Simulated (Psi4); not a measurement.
# FH3InNS (SMILES [NH2][In]([F])[SH]): B3LYP/def2-TZVP (density fitting, core potential, sweep point 7)

Aim: the energy of FH3InNS. 

Program for the calculation: Psi4 1.11.

**1. Starting point**

FH3InNS has 7 atoms, charge 0, and is taken as a singlet. SMILES: `[NH2][In]([F])[SH]`. Geometry: relaxed at PBE0-D4/def2-TZVP.

Bond lengths: N1–In2 2.006 Å, In2–F3 1.950 Å, In2–S4 2.358 Å, N1–H5 1.010 Å, N1–H6 1.011 Å, S4–H7 1.344 Å. Angles: N1–In2–F3 112.9°, N1–In2–S4 133.0°, F3–In2–S4 113.8°, In2–N1–H5 116.7°, In2–N1–H6 114.0°, In2–S4–H7 93.1°, H5–N1–H6 109.2°.

**2. A single-point energy at B3LYP/def2-TZVP (density fitting, core potential, sweep point 7)**

fh3inns.inp reads:

```
memory 1.6 GB

molecule system {
  0 1
  N      0.915200     1.164500     0.241600
  In     0.060800    -0.648600     0.156300
  F      1.227800    -2.069600     0.806900
  S     -2.121600    -1.374200    -0.364400
  H      0.587400     1.852700    -0.421100
  H      1.926100     1.144600     0.226700
  H     -2.534500    -0.137400    -0.691800
  units angstrom
  symmetry c1
}

set globals {
  basis    def2-TZVP
  scf_type df
  guess    sapgau
}

E = energy('b3lyp')
```

Command:

```console
$ psi4 -i fh3inns.inp -o fh3inns.out -n 1
```

fh3inns.out:

```text
Psi4 1.11 release

   => Loading Basis Set <=

    Name: DEF2-TZVP
    Role: ORBITAL
    Keyword: BASIS

    !!!  WARNING: ECP capability is in beta. Please check occupations closely.  !!!

         ---------------------------------------------------------
                                   SCF
                              RKS Reference
                        1 Threads,   1525 MiB Core
         ---------------------------------------------------------

  ==> Geometry <==

    Molecular point group: c1
    Full point group: C1

    Geometry (in Angstrom), charge = 0, multiplicity = 1:

       Center              X                  Y                   Z               Mass
    ------------   -----------------  -----------------  -----------------  -----------------
         N            1.050383050867     1.922248655156     0.109677888777    14.003074004430
         IN           0.195983050867     0.109148655156     0.024377888777   114.903878776000
         F            1.362983050867    -1.311851344844     0.674977888777    18.998403162730
         S           -1.986416949133    -0.616451344844    -0.496322111223    31.972071174400
         H            0.722583050867     2.610448655156    -0.553022111223     1.007825032230
         H            2.061283050867     1.902348655156     0.094777888777     1.007825032230
         H           -2.399316949133     0.620348655156    -0.823722111223     1.007825032230

  Running in c1 symmetry.

  Rotational constants: A =      0.17012  B =      0.07669  C =      0.05298 [cm^-1]
  Rotational constants: A =   5099.93489  B =   2299.21342  C =   1588.22410 [MHz]
  Nuclear repulsion =  246.555139384506589

  Charge       = 0
  Multiplicity = 1
  Electrons    = 56
  Nalpha       = 28
  Nbeta        = 28

  ==> Algorithm <==

[... 134 lines left out ...]
                           Total Energy        Delta E     RMS |[F,P]|
[... 2 lines left out ...]
   @DF-RKS iter   2:  -531.43685150134650   -1.39686e+01   6.95679e-02 DIIS/ADIIS
[... 1 line left out ...]
   @DF-RKS iter   4:  -716.06316162276062    1.19561e+01   3.77907e-02 DIIS/ADIIS
[... 1 line left out ...]
   @DF-RKS iter   6:  -732.50411008930064    3.57220e+00   2.25636e-02 DIIS/ADIIS
[... 1 line left out ...]
   @DF-RKS iter   8:  -744.04553309653602   -4.05872e+00   8.00491e-03 DIIS/ADIIS
[... 1 line left out ...]
   @DF-RKS iter  10:  -744.91369685459222   -3.34495e-01   2.14267e-03 DIIS/ADIIS
[... 1 line left out ...]
   @DF-RKS iter  12:  -744.96746736604405   -8.61630e-03   5.50027e-04 DIIS/ADIIS
[... 1 line left out ...]
   @DF-RKS iter  14:  -744.97017671402705   -1.02854e-04   4.01642e-05 DIIS
[... 1 line left out ...]
   @DF-RKS iter  16:  -744.97019753018674   -6.67466e-07   1.96072e-06 DIIS
[... 1 line left out ...]
  Energy and wave function converged.
[... 1 line left out ...]
  ==> Post-Iterations <==

   Electrons on quadrature grid:
      Ntotal   =   55.9999923365 ; deviation = -7.663e-06

    Orbital Energies [Eh]
    ---------------------

    Doubly Occupied:

       1A    -88.871048     2A    -24.609710     3A    -14.318027
       4A     -7.948506     5A     -5.910533     6A     -5.908379
       7A     -5.903664     8A     -4.694899     9A     -3.103280
[... 5 lines of this table left out ...]
      25A     -0.361209    26A     -0.326731    27A     -0.288639
      28A     -0.274149

    Virtual:

      29A     -0.075091    30A     -0.036360    31A     -0.000158
      32A      0.004351    33A      0.023166    34A      0.066189
      35A      0.083182    36A      0.097342    37A      0.119892
[... 42 lines of this table left out ...]
     164A     39.018483   165A     39.196717   166A     56.858218
     167A    124.044839

    Final Occupation by Irrep:
              A
    DOCC [    28 ]
    NA   [    28 ]
    NB   [    28 ]

  @DF-RKS Final Energy:  -744.97019758568138

   => Energetics <=

    Nuclear Repulsion Energy =            246.5551393845065888
    One-Electron Energy =               -1593.0920175549977102
    Two-Electron Energy =                 650.9420126113282095
    DFT Exchange-Correlation Energy =     -49.3753320265185636
    Empirical Dispersion Energy =           0.0000000000000000
    VV10 Nonlocal Energy =                  0.0000000000000000
    Total Energy =                       -744.9701975856813760

Computation Completed

Properties will be evaluated at   0.000000,   0.000000,   0.000000 [a0]

Properties computed using the SCF density matrix

 Multipole Moments:

 ------------------------------------------------------------------------------------
     Multipole            Electronic (a.u.)      Nuclear  (a.u.)        Total (a.u.)
 ------------------------------------------------------------------------------------

 L = 1.  Multiply by 2.5417464519 to convert [e a0] to [Debye]
 Dipole X            :         14.2193235          -14.4808752           -0.2615517
 Dipole Y            :          2.7280691           -1.4907583            1.2373108
 Dipole Z            :          2.7888202           -3.5312145           -0.7423943
 Magnitude           :                                                    1.4664571

 ------------------------------------------------------------------------------------

	total time  =         10 seconds =       0.17 minutes

    Psi4 run time: 0:00:10.02
```

Run time: 11 s. Hardware: 1 thread of Intel Xeon 6975P-C (Granite Rapids), shared host; peak memory 0.97 GiB.

**3. What came out**

Level: B3LYP/def2-TZVP (density fitting, core potential, sweep point 7).

```
     quantity          value
 total energy  -744.97020 Eh
dipole moment         3.73 D
  HOMO energy       -7.46 eV
  LUMO energy       -2.04 eV
HOMO–LUMO gap        5.42 eV
```
